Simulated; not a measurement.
**CuPd: one candidate structure**

Where does CuPd go from the start given, zinc blende type (F-43m, No. 216)?

Program: an electronic-structure code. Level of theory: DFT PBE, scalar-relativistic, plane waves, PAW. These are calculated values, not measurements.

## 1. Starting point

It takes space group F-43m (No. 216, cubic). Conventional cell: a = 4.841 Å, b = 4.841 Å, c = 4.841 Å, α = 90.00°, β = 90.00°, γ = 90.00°. Around Cu (site symmetry -43m) lie 4 Pd at 2.10 Å. Pd (site symmetry -43m) has 4 Cu at 2.10 Å as nearest neighbours.

Coordinates:

```cif
data_structure
_symmetry_space_group_name_H-M 'F-43m'
_symmetry_Int_Tables_number 216
_cell_length_a 4.8415
_cell_length_b 4.8415
_cell_length_c 4.8415
_cell_angle_alpha 90.000
_cell_angle_beta 90.000
_cell_angle_gamma 90.000
_cell_volume 113.48
loop_
_atom_site_label
_atom_site_type_symbol
_atom_site_symmetry_multiplicity
_atom_site_Wyckoff_symbol
_atom_site_fract_x
_atom_site_fract_y
_atom_site_fract_z
_atom_site_occupancy
Cu1 Cu 4 a 0.00000 0.00000 0.00000 1
Pd1 Pd 4 c 0.25000 0.25000 0.25000 1
```

## 2. A first look at the start

input.yaml

```yaml
crystal:
  lattice:
    - [0.0, 2.4207253805, 2.4207253805]
    - [2.4207253805, 0.0, 2.4207253805]
    - [2.4207253805, 2.4207253805, 0.0]
  atoms:
    - { symbol: Cu, position: [0.0, 0.0, 0.0] }
    - { symbol: Pd, position: [0.75, 0.75, 0.75] }
basis:
  ecutwfc: 420
kpoints:
  mp_grid: { grid: [6, 6, 6] }
hamiltonian:
  xc: pbe
scf:
  occupations: { method: gaussian, width: 0.1 }
  lower_state_search: "off"
output:
  forces: true
  stress: true
  eigenvalues: true
```

The run is started by

```
$ dft run input.yaml --threads 1 --pin off --max-ram 2560MiB --backend cpu --events-out ev --progress --plain --runs-dir out
```

Standard output, cut to the lines that bear on the results:

```text
Warning: RAYON_NUM_THREADS=1 ignored (pool sized by the plan → 1); use --threads N
[...]
Pseudopotentials: kind: paw
Pseudopotential: Cu, paw, valence charge 19, recommended cutoff 420 eV (normal), Cu.paw
Pseudopotential: Pd, paw, valence charge 18, recommended cutoff 420 eV (normal), Pd.paw
Functional definition: PBE
[...]
Crystal: 2 atoms, lattice volume = 28.370 Å³
Basis set: ecut = 420 eV, 537 PW (Γ), exchange–correlation on 48×48×48 points (8 copies of the dense FFT grid, shifted against one another)
Bands: 23, of which v1, the nominal top of the filled ones, is band 19 counted from 1 (18 counted from 0)
Symmetry: 24 space group operations
Space group: F-43m (ITA 216), of the structure as read, at distance tolerance 3.0e-5 Å
k-points: 16 of 216 (time reversal used)
[...]
SCF iter   1: F=—  HF=-13593.884193 eV  |F-HF|=—  |Δ(HF+E_count)|=         —  Δρ=7.20e-3  dr2=8.81e-3  ethr=1.77e-3  ⟨swp⟩=6.0  Hψ=1590  notcnv=0
[...]
SCF iter   7: F=-13593.883170 eV  HF=-13593.883170 eV  |F-HF|=1.11e-8  |Δ(HF+E_count)|=   5.63e-8  Δρ=1.06e-5  dr2=4.06e-8  ethr=2.70e-10  ⟨swp⟩=4.0  Hψ=1421  notcnv=0
[...]
SCF converged after 7 iterations
Free energy (F): -13593.883170 eV
[...]
E sigma→0 (E₀):  -13593.875721 eV
Entropy (-TS):   -0.014899 eV (-7.449 meV/atom)
Fermi energy:    16.955164 eV
[...]
--- Forces (eV/Å), atoms counted from 1 ---
  atom   1  Cu    -0.00000000     0.00000000     0.00000000
  atom   2  Pd     0.00000000    -0.00000000     0.00000000
[...]
--- Stress (GPa, compression-positive) ---
       75.319639       0.000000       0.000000
        0.000000      75.319639       0.000000
        0.000000       0.000000      75.319639
  P = ⅓ Tr σ = 75.3196 GPa (753.196 kbar)
--- Band table (eV; the first three rows and the last of 16) ---
  k-point 0: bands = ["-95.7035", "-67.4809", "-53.1162", "-53.1162", "-53.1162", "-33.2901", "-33.2901", "-33.2901", "9.4972", "12.1829", "12.1829", "12.4061", "12.4061", "12.4061", "14.8252", "14.8252", "14.8252", "16.6381", "16.6381", "30.9792", "31.1552", "31.1552", "31.1552"]
[...]
```

Wall time 1.9 s (1 thread of Intel Xeon Platinum 8259CL at 2.50GHz (Skylake/Cascade Lake), shared host); peak memory 0.34 GiB.

From the probe: pressure 75.3 GPa, largest force 0.00 eV/Å, gap on this mesh none (metal). Stress or forces are large, so a loose relaxation on a coarse mesh comes first.

## 3. Rough relaxation on the coarse mesh

Changes to input.yaml since step 2:

```diff
@@ -21 +21,6 @@
   eigenvalues: true
+relax:
+  adjacent_minimum: "off"
+  f_tol: 0.04
+  max_steps: 70
+  cell: { stress_tol: 0.4 }
```

The run is started by

```
$ dft run input.yaml --threads 1 --pin off --max-ram 2560MiB --backend cpu --events-out ev --progress --plain --runs-dir out
```

Standard output:

```text
Warning: RAYON_NUM_THREADS=1 ignored (pool sized by the plan → 1); use --threads N
Engine: dft, x86_64-unknown-linux-gnu
[... 4 set-up lines as earlier in the session ...]
  parameter kappa = 0.804
  parameter beta = 0.06672455060314922
  exchange = pbe_x(kappa = kappa, mu = beta*pi^2/3)
  correlation = pbe_c(beta = beta)
Crystal: 2 atoms, lattice volume = 28.370 Å³
Basis set: ecut = 420 eV, 537 PW (Γ), exchange–correlation on 48×48×48 points (8 copies of the dense FFT grid, shifted against one another)
Bands: 23, of which v1, the nominal top of the filled ones, is band 19 counted from 1 (18 counted from 0)
[... 2 set-up lines as earlier in the session ...]
k-points: 16 of 216 (time reversal used)
Non-local potential: Cu, projectors of the file, l = 0: 3, l = 1: 2, l = 2: 3, l = 3: 1
Non-local potential: Pd, projectors of the file, l = 0: 2, l = 1: 2, l = 2: 2, l = 3: 1
PAW form: soft (Blöchl's): semilocal exchange-correlation on the pseudo side does not see the compensation charge
PAW one-centre angular grid: Cu, 590 points (default); XC on 64 Gauss nodes
PAW one-centre angular grid: Pd, 590 points (default); XC on 64 Gauss nodes
Initial density: superposition of atomic densities (neutral atoms: chi_scale 0, normalization atom), corrected by the library's trained network
Initial wavefunctions: pseudopotential atomic-orbital guess
Functional: x = pbe(κ = 0.804, μ = 0.2195149727645171), c = pbe(β = 0.06672455060314922)
SCF iter   1: F=—  HF=-13593.884192 eV  |F-HF|=—  |Δ(HF+E_count)|=         —  Δρ=7.20e-3  dr2=8.81e-3  ethr=1.77e-3  ⟨swp⟩=6.0  Hψ=1590  notcnv=0
preconditioner: auto → Kerker (q_TF=auto, 2.852 Å⁻¹)  [metal: Δε(μ)=0.032 eV  Ē_g=10.701 eV  σ=0.100 eV  W_gap=0.18  n_scr=14 (ndim 8)  ℏωp=31.9 eV  f_vac=0.008  D(μ)=2.98/eV (n_scr^D=50)]
SCF iter   2: F=—  HF=-13593.883146 eV  |F-HF|=—  |Δ(HF+E_count)|=   1.05e-3  Δρ=2.86e-3  dr2=1.40e-3  ethr=2.38e-5  ⟨swp⟩=2.3  Hψ=678  notcnv=0
SCF iter   3: F=—  HF=-13593.883129 eV  |F-HF|=—  |Δ(HF+E_count)|=   1.72e-5  Δρ=1.37e-3  dr2=3.09e-4  ethr=3.78e-6  ⟨swp⟩=2.4  Hψ=546  notcnv=0
SCF iter   4: F=—  HF=-13593.883133 eV  |F-HF|=—  |Δ(HF+E_count)|=   3.87e-6  Δρ=3.56e-4  dr2=2.81e-5  ethr=8.35e-7  ⟨swp⟩=2.4  Hψ=555  notcnv=0
SCF iter   5: F=—  HF=-13593.883169 eV  |F-HF|=—  |Δ(HF+E_count)|=   3.57e-5  Δρ=1.01e-4  dr2=2.98e-6  ethr=7.59e-8  ⟨swp⟩=2.1  Hψ=477  notcnv=0
SCF iter   6: F=—  HF=-13593.883170 eV  |F-HF|=—  |Δ(HF+E_count)|=   1.40e-6  Δρ=4.22e-5  dr2=5.49e-7  ethr=8.06e-9  ⟨swp⟩=2.2  Hψ=485  notcnv=0
SCF iter   7: F=-13593.883170 eV  HF=-13593.883170 eV  |F-HF|=1.11e-8  |Δ(HF+E_count)|=   5.64e-8  Δρ=1.06e-5  dr2=4.06e-8  ethr=2.70e-10  ⟨swp⟩=4.0  Hψ=1421  notcnv=0
SCF 1 converged in 7 iterations: F = -13593.883170 eV  dr2 = 4.06e-8
relax step   1: F+E_penalty+E_count = -13593.88317034 eV  Δ(F+E_penalty+E_count) = +0.000e0 eV  max|allowed force component| = 4.718e-16 eV/Å  Δτ_max = 0.0000 Å  P = +75.320 GPa  Ω = 28.370 Å³  (7 SCF iters, dr2 threshold 1.00e-7 eV, accepted)
Crystal: 2 atoms, lattice volume = 32.725 Å³
Basis set: ecut = 420 eV, 609 PW (Γ), exchange–correlation on 48×48×48 points (8 copies of the dense FFT grid, shifted against one another)
Initial density: handed on by an earlier stage of this run
Initial wavefunctions: those handed on with the density
iter 1 solved again at ethr=2.04e-4 eV; its pass at ethr=3.10e-3 eV (dr2=7.57e-2 eV) is discarded
SCF iter   1: F=—  HF=-13595.319831 eV  |F-HF|=—  |Δ(HF+E_count)|=         —  Δρ=1.55e-2  dr2=7.59e-2  ethr=2.04e-4  ⟨swp⟩=1.4  Hψ=2221  notcnv=0
preconditioner: auto → LDOS  [metal: Δε(μ)=0.005 eV  Ē_g=9.567 eV  σ=0.100 eV  W_gap=0.03  n_scr=14 (ndim 8)  ℏωp=29.7 eV  f_vac=0.014  D(μ)=3.13/eV (n_scr^D=50)  β→1.0]
SCF iter   2: F=—  HF=-13595.304650 eV  |F-HF|=—  |Δ(HF+E_count)|=   1.52e-2  Δρ=9.90e-3  dr2=1.75e-2  ethr=2.04e-4  ⟨swp⟩=2.0  Hψ=607  notcnv=0
SCF iter   3: F=—  HF=-13595.305556 eV  |F-HF|=—  |Δ(HF+E_count)|=   9.06e-4  Δρ=6.25e-3  dr2=8.69e-3  ethr=4.73e-5  ⟨swp⟩=2.4  Hψ=783  notcnv=0
SCF iter   4: F=—  HF=-13595.303643 eV  |F-HF|=—  |Δ(HF+E_count)|=   1.91e-3  Δρ=1.76e-3  dr2=1.11e-3  ethr=2.35e-5  ⟨swp⟩=2.1  Hψ=517  notcnv=0
SCF iter   5: F=—  HF=-13595.303459 eV  |F-HF|=—  |Δ(HF+E_count)|=   1.84e-4  Δρ=9.57e-4  dr2=3.01e-4  ethr=3.01e-6  ⟨swp⟩=2.4  Hψ=574  notcnv=0
SCF iter   6: F=—  HF=-13595.303489 eV  |F-HF|=—  |Δ(HF+E_count)|=   2.95e-5  Δρ=1.28e-3  dr2=3.84e-4  ethr=8.13e-7  ⟨swp⟩=1.0  Hψ=368  notcnv=0
SCF iter   7: F=—  HF=-13595.303421 eV  |F-HF|=—  |Δ(HF+E_count)|=   6.82e-5  Δρ=3.58e-4  dr2=2.93e-5  ethr=8.13e-7  ⟨swp⟩=2.1  Hψ=456  notcnv=0
SCF iter   8: F=—  HF=-13595.303416 eV  |F-HF|=—  |Δ(HF+E_count)|=   4.26e-6  Δρ=1.45e-4  dr2=4.49e-6  ethr=7.93e-8  ⟨swp⟩=1.0  Hψ=368  notcnv=0
SCF iter   9: F=-13595.303416 eV  HF=-13595.303416 eV  |F-HF|=6.83e-9  |Δ(HF+E_count)|=   4.20e-7  Δρ=5.26e-6  dr2=4.59e-9  ethr=5.41e-10  ⟨swp⟩=3.5  Hψ=1576  notcnv=0
SCF 2 converged in 9 iterations: F = -13595.303416 eV  dr2 = 4.59e-9
relax step   2: F+E_penalty+E_count = -13595.30341601 eV  Δ(F+E_penalty+E_count) = -1.420e0 eV  max|allowed force component| = 1.156e-16 eV/Å  Δτ_max = 0.0000 Å  P = +34.006 GPa  Ω = 32.725 Å³  energy of the carried Pulay correction = -2.767e-3 eV  (9 SCF iters, dr2 threshold 2.00e-7 eV, accepted)
Crystal: 2 atoms, lattice volume = 37.436 Å³
Basis set: ecut = 420 eV, 725 PW (Γ), exchange–correlation on 48×48×48 points (8 copies of the dense FFT grid, shifted against one another)
iter 1 solved again at ethr=3.86e-4 eV; its pass at ethr=3.10e-3 eV (dr2=1.43e-1 eV) is discarded
SCF iter   1: F=—  HF=-13595.950233 eV  |F-HF|=—  |Δ(HF+E_count)|=         —  Δρ=2.01e-2  dr2=1.44e-1  ethr=3.86e-4  ⟨swp⟩=1.3  Hψ=2231  notcnv=0
preconditioner: auto → LDOS  [metal: Δε(μ)=0.064 eV  Ē_g=8.821 eV  σ=0.100 eV  W_gap=0.32  n_scr=14 (ndim 8)  ℏωp=27.8 eV  f_vac=0.044  D(μ)=2.54/eV (n_scr^D=26)  β→1.0]
SCF iter   2: F=—  HF=-13595.930026 eV  |F-HF|=—  |Δ(HF+E_count)|=   2.02e-2  Δρ=1.78e-2  dr2=7.25e-2  ethr=3.86e-4  ⟨swp⟩=2.2  Hψ=616  notcnv=0
SCF iter   3: F=—  HF=-13595.923984 eV  |F-HF|=—  |Δ(HF+E_count)|=   6.04e-3  Δρ=1.01e-2  dr2=2.62e-2  ethr=1.96e-4  ⟨swp⟩=2.1  Hψ=718  notcnv=0
SCF iter   4: F=—  HF=-13595.919943 eV  |F-HF|=—  |Δ(HF+E_count)|=   4.04e-3  Δρ=4.30e-3  dr2=5.15e-3  ethr=7.07e-5  ⟨swp⟩=1.0  Hψ=392  notcnv=0
SCF iter   5: F=—  HF=-13595.919282 eV  |F-HF|=—  |Δ(HF+E_count)|=   6.61e-4  Δρ=1.15e-3  dr2=4.01e-4  ethr=1.39e-5  ⟨swp⟩=2.3  Hψ=516  notcnv=0
SCF iter   6: F=—  HF=-13595.919268 eV  |F-HF|=—  |Δ(HF+E_count)|=   1.36e-5  Δρ=1.15e-4  dr2=2.80e-6  ethr=1.08e-6  ⟨swp⟩=2.1  Hψ=504  notcnv=0
SCF iter   7: F=—  HF=-13595.919271 eV  |F-HF|=—  |Δ(HF+E_count)|=   2.77e-6  Δρ=7.38e-5  dr2=1.21e-6  ethr=7.56e-9  ⟨swp⟩=2.0  Hψ=636  notcnv=0
SCF iter   8: F=—  HF=-13595.919271 eV  |F-HF|=—  |Δ(HF+E_count)|=   5.90e-8  Δρ=2.87e-5  dr2=2.20e-7  ethr=3.27e-9  ⟨swp⟩=2.3  Hψ=528  notcnv=0
SCF iter   9: F=-13595.919271 eV  HF=-13595.919271 eV  |F-HF|=7.10e-8  |Δ(HF+E_count)|=   2.18e-8  Δρ=1.44e-5  dr2=6.30e-8  ethr=5.41e-10  ⟨swp⟩=4.8  Hψ=1253  notcnv=0
SCF 3 converged in 9 iterations: F = -13595.919271 eV  dr2 = 6.30e-8
relax step   3: F+E_penalty+E_count = -13595.91927079 eV  Δ(F+E_penalty+E_count) = -6.159e-1 eV  max|allowed force component| = 1.943e-16 eV/Å  Δτ_max = 0.0000 Å  P = +10.287 GPa  Ω = 37.436 Å³  energy of the carried Pulay correction = -5.353e-3 eV  (9 SCF iters, dr2 threshold 2.00e-7 eV, accepted)
[... 14 lines left out ...]
relax step   4: F+E_penalty+E_count = -13596.00836979 eV  Δ(F+E_penalty+E_count) = -8.910e-2 eV  max|allowed force component| = 1.434e-16 eV/Å  Δτ_max = 0.0000 Å  P = +1.600 GPa  Ω = 39.924 Å³  energy of the carried Pulay correction = -6.577e-3 eV  (9 SCF iters, dr2 threshold 2.00e-7 eV, accepted)
[... 12 lines left out ...]
relax step   5: F+E_penalty+E_count = -13596.01063464 eV  Δ(F+E_penalty+E_count) = -2.265e-3 eV  max|allowed force component| = 1.665e-16 eV/Å  Δτ_max = 0.0000 Å  P = +0.025 GPa  Ω = 40.419 Å³  energy of the carried Pulay correction = -6.810e-3 eV  (8 SCF iters, dr2 threshold 2.00e-7 eV, accepted)
[... 15 lines left out ...]
relax step   6: F+E_penalty+E_count = -13596.09007072 eV  Δ(F+E_penalty+E_count) = -7.944e-2 eV  max|allowed force component| = 1.573e-16 eV/Å  Δτ_max = 0.0000 Å  P = +4.134 GPa  Ω = 40.419 Å³  stress off target by 4.13e0 GPa  SCF on the basis re-selected at this cell (its energy is not comparable with the rows above)  (10 SCF iters)
[... 14 lines left out ...]
relax step   7: F+E_penalty+E_count = -13596.11305228 eV  Δ(F+E_penalty+E_count) = -2.298e-2 eV  max|allowed force component| = 1.480e-16 eV/Å  Δτ_max = 0.0000 Å  P = +1.646 GPa  Ω = 41.747 Å³  energy of the carried Pulay correction = -6.458e-4 eV  (8 SCF iters, dr2 threshold 2.00e-7 eV, accepted)
[... 11 lines left out ...]
relax step   8: F+E_penalty+E_count = -13596.11763690 eV  Δ(F+E_penalty+E_count) = -4.585e-3 eV  max|allowed force component| = 1.365e-16 eV/Å  Δτ_max = 0.0000 Å  P = +0.176 GPa  Ω = 42.675 Å³  energy of the carried Pulay correction = -1.241e-3 eV  (7 SCF iters, dr2 threshold 2.00e-7 eV, accepted)
iter 1 solved again at ethr=1.31e-7 eV; its pass at ethr=3.10e-3 eV (dr2=4.83e-5 eV) is discarded
SCF iter   1: F=—  HF=-13596.115871 eV  |F-HF|=—  |Δ(HF+E_count)|=         —  Δρ=6.06e-4  dr2=5.43e-6  ethr=1.31e-7  ⟨swp⟩=3.0  Hψ=2533  notcnv=0
preconditioner: auto → LDOS  [metal: Δε(μ)=0.079 eV  Ē_g=7.888 eV  σ=0.100 eV  W_gap=0.40  n_scr=14 (ndim 8)  ℏωp=26.0 eV  f_vac=0.124  D(μ)=2.52/eV (n_scr^D=26)  β→1.0]
SCF iter   2: F=—  HF=-13596.118384 eV  |F-HF|=—  |Δ(HF+E_count)|=   2.51e-3  Δρ=6.81e-5  dr2=1.92e-6  ethr=1.47e-8  ⟨swp⟩=2.0  Hψ=539  notcnv=0
SCF iter   3: F=—  HF=-13596.118379 eV  |F-HF|=—  |Δ(HF+E_count)|=   5.17e-6  Δρ=4.10e-5  dr2=5.67e-7  ethr=5.18e-9  ⟨swp⟩=2.0  Hψ=520  notcnv=0
SCF iter   4: F=—  HF=-13596.118378 eV  |F-HF|=—  |Δ(HF+E_count)|=   1.11e-7  Δρ=3.78e-5  dr2=3.51e-7  ethr=1.53e-9  ⟨swp⟩=2.1  Hψ=595  notcnv=0
SCF iter   5: F=—  HF=-13596.118379 eV  |F-HF|=—  |Δ(HF+E_count)|=   4.30e-7  Δρ=2.17e-5  dr2=1.40e-7  ethr=9.50e-10  ⟨swp⟩=1.0  Hψ=368  notcnv=0
SCF iter   6: F=—  HF=-13596.118379 eV  |F-HF|=—  |Δ(HF+E_count)|=   7.30e-8  Δρ=1.18e-5  dr2=4.05e-8  ethr=3.79e-10  ⟨swp⟩=1.0  Hψ=368  notcnv=0
SCF iter   7: F=—  HF=-13596.118379 eV  |F-HF|=—  |Δ(HF+E_count)|=   5.49e-9  Δρ=3.95e-6  dr2=5.60e-9  ethr=1.09e-10  ⟨swp⟩=1.1  Hψ=387  notcnv=0
SCF iter   8: F=-13596.118379 eV  HF=-13596.118379 eV  |F-HF|=2.18e-11  |Δ(HF+E_count)|=  3.64e-10  Δρ=5.61e-7  dr2=1.18e-10  ethr=3.46e-12  ⟨swp⟩=3.0  Hψ=1287  notcnv=0
SCF 9 converged in 8 iterations: F = -13596.118379 eV  dr2 = 1.18e-10
relax step   9: F+E_penalty+E_count = -13596.11837889 eV  Δ(F+E_penalty+E_count) = -7.420e-4 eV  max|allowed force component| = 1.596e-16 eV/Å  Δτ_max = 0.0000 Å  P = +0.102 GPa  Ω = 42.675 Å³  stress off target by 1.02e-1 GPa  SCF on the basis re-selected at this cell (its energy is not comparable with the rows above)  (8 SCF iters)
basis re-selected at this cell: Δ(F+E_penalty+E_count) = -7.420e-4 eV, ΔP = -0.074 GPa vs the last step (what re-selecting the basis moved, of the pressure what is left beyond the Pulay correction that the steps carried, after the strain that the cell walked since its last selection, with what the two solves' SCF thresholds leave and, on support functions, any second-order correction that the steps lacked; it is no measure of the basis error at this ecutwfc). This SCF's stress stands 1.02e-1 GPa from its target on what of the cell is left free (relax.cell.stress_tol is 4.00e-1 GPa) and its largest allowed force component is 1.60e-16 eV/Å (relax.f_tol is 4.00e-2 eV/Å): within both
SCF converged after 8 iterations
Free energy (F): -13596.118379 eV
Harris-Foulkes:  -13596.118379 eV  (|F-HF|=2.18e-11)
Internal energy: -13596.105752 eV  (E = F + TS)
E sigma→0 (E₀):  -13596.112065 eV
Entropy (-TS):   -0.012627 eV (-6.313 meV/atom)
Fermi energy:    9.292257 eV
--- Per-component energies (eV) ---
  E_band       = -794.804480
  E_kinetic    = 814.079332
  E_local      = -8013.751668  (includes V_loc(G=0)·N_el)
  E_nonlocal   = 612.001383
  E_hartree    = 3452.449476
  E_xc         = -255.158303
  E_vxc        = -322.858117  (∫ρ·V_xc dr)
  E_paw        = -5417.547876  (= ΣΔE_a)
  E_vpaw       = -789.173990  (= ΣTr[D̂ρ^β])
  E_aug_tail   = 0.000596  (compensation charges beyond the density's cutoff)
  E_ewald      = -4788.178693
  E_smearing   = -0.012627  (= −TS)
  E_closure    = -0.000000  (closes the sum)
  Σ components = -13596.118379   (vs F -13596.118379, Δ=0.00e0)
--- Forces (eV/Å), atoms counted from 1 ---
  atom   1  Cu     0.00000000     0.00000000     0.00000000
  atom   2  Pd    -0.00000000    -0.00000000    -0.00000000
  max |Σ_I F_I| component: 8.79e-17 eV/Å
--- Stress (GPa, compression-positive) ---
        0.102044       0.000000      -0.000000
       -0.000000       0.102044       0.000000
       -0.000000       0.000000       0.102044
  P = ⅓ Tr σ = 0.1020 GPa (1.020 kbar)
--- Band table (eV; the first three rows and the last of 16) ---
  k-point 0: bands = ["-102.2982", "-74.0947", "-59.6852", "-59.6852", "-59.6852", "-39.8551", "-39.8551", "-39.8551", "4.2037", "6.5866", "6.5866", "6.5866", "6.5902", "6.5902", "8.0398", "8.0398", "8.0398", "8.9777", "8.9777", "20.6745", "20.6745", "20.6745", "20.8217"]
  k-point 1: bands = ["-102.2981", "-74.0947", "-59.6853", "-59.6853", "-59.6852", "-39.8563", "-39.8553", "-39.8553", "4.6107", "6.4319", "6.4319", "6.6006", "6.8275", "6.8275", "7.9386", "8.0346", "8.0346", "8.9719", "8.9719", "16.5761", "19.1974", "19.1974", "20.6985"]
  k-point 2: bands = ["-102.2981", "-74.0947", "-59.6853", "-59.6853", "-59.6851", "-39.8588", "-39.8555", "-39.8555", "5.5413", "6.4526", "6.4526", "6.7234", "6.8822", "6.8822", "7.9619", "8.1565", "8.1565", "8.9350", "8.9350", "12.7209", "18.0011", "18.0011", "20.2765"]
  k-point 15: bands = ["-102.2981", "-74.0946", "-59.6855", "-59.6854", "-59.6848", "-39.8596", "-39.8573", "-39.8565", "6.1381", "6.2257", "6.5014", "6.9167", "7.4082", "7.4102", "7.5954", "7.8436", "9.0406", "9.1625", "10.9754", "11.1987", "12.8435", "13.1921", "20.6069"]
--- Relaxed structure (7 steps of the walk, 7 accepted, 2 SCFs on fresh bases) ---
  F+E_penalty+E_count = -13596.11837889 eV   max|allowed force component| = 1.596e-16 eV/Å   (the final SCF, on the basis selected at the relaxed cell)
  cell:  # Å, volume = 42.6751 Å³
    - [6.649460502928745e-33, 2.7736287404145425, 2.7736287404145425]
    - [2.7736287404145425, 7.375551017616366e-33, 2.7736287404145425]
    - [2.7736287404145425, 2.7736287404145425, 1.0012406044639835e-32]
  atoms:
    - { symbol: Cu, position: [3.179086372803587e-33, -1.1370454910027431e-33, -2.595646120860489e-33] }
    - { symbol: Pd, position: [0.7499999999999998, 0.7499999999999998, 0.7499999999999998] }
```

Run time: 27 s. Hardware: 1 thread of Intel Xeon Platinum 8259CL at 2.50GHz (Skylake/Cascade Lake), shared host; peak memory 0.39 GiB.

Relaxation path:

```csv
step,E - E(step 1) (eV/cell),largest force component (eV/Å),pressure (GPa),volume (Å³)
1,0.0000,0.0000,75.32,28.37
2,-1.4202,0.0000,34.01,32.73
3,-2.0361,0.0000,10.29,37.44
4,-2.1252,0.0000,1.60,39.92
5,-2.1275,0.0000,0.02,40.42
6,-2.2069,0.0000,4.13,40.42
7,-2.2299,0.0000,1.65,41.75
8,-2.2345,0.0000,0.18,42.68
9,-2.2352,0.0000,0.10,42.68
```

Step 1 is the start. Steps 6, 9 each repeat the geometry before them on a plane-wave basis chosen anew, so the energy can jump there without any move.

Lengths and angles in the start's conventional setting:

|  | before | after | change |
| --- | --- | --- | --- |
| a (Å) | 4.841 | 5.547 | +14.6 % |
| b (Å) | 4.841 | 5.547 | +14.6 % |
| c (Å) | 4.841 | 5.547 | +14.6 % |
| volume (Å³/atom) | 14.19 | 21.34 | +50.4 % |
| shortest distance (Å) | 2.096 | 2.402 | +14.6 % |
| space group (0.01 Å) | F-43m | F-43m | same |

Forces and stress were held to the start's 24 operations: a distortion of lower symmetry was not tested.

(Part 1 of 2 ends here.)
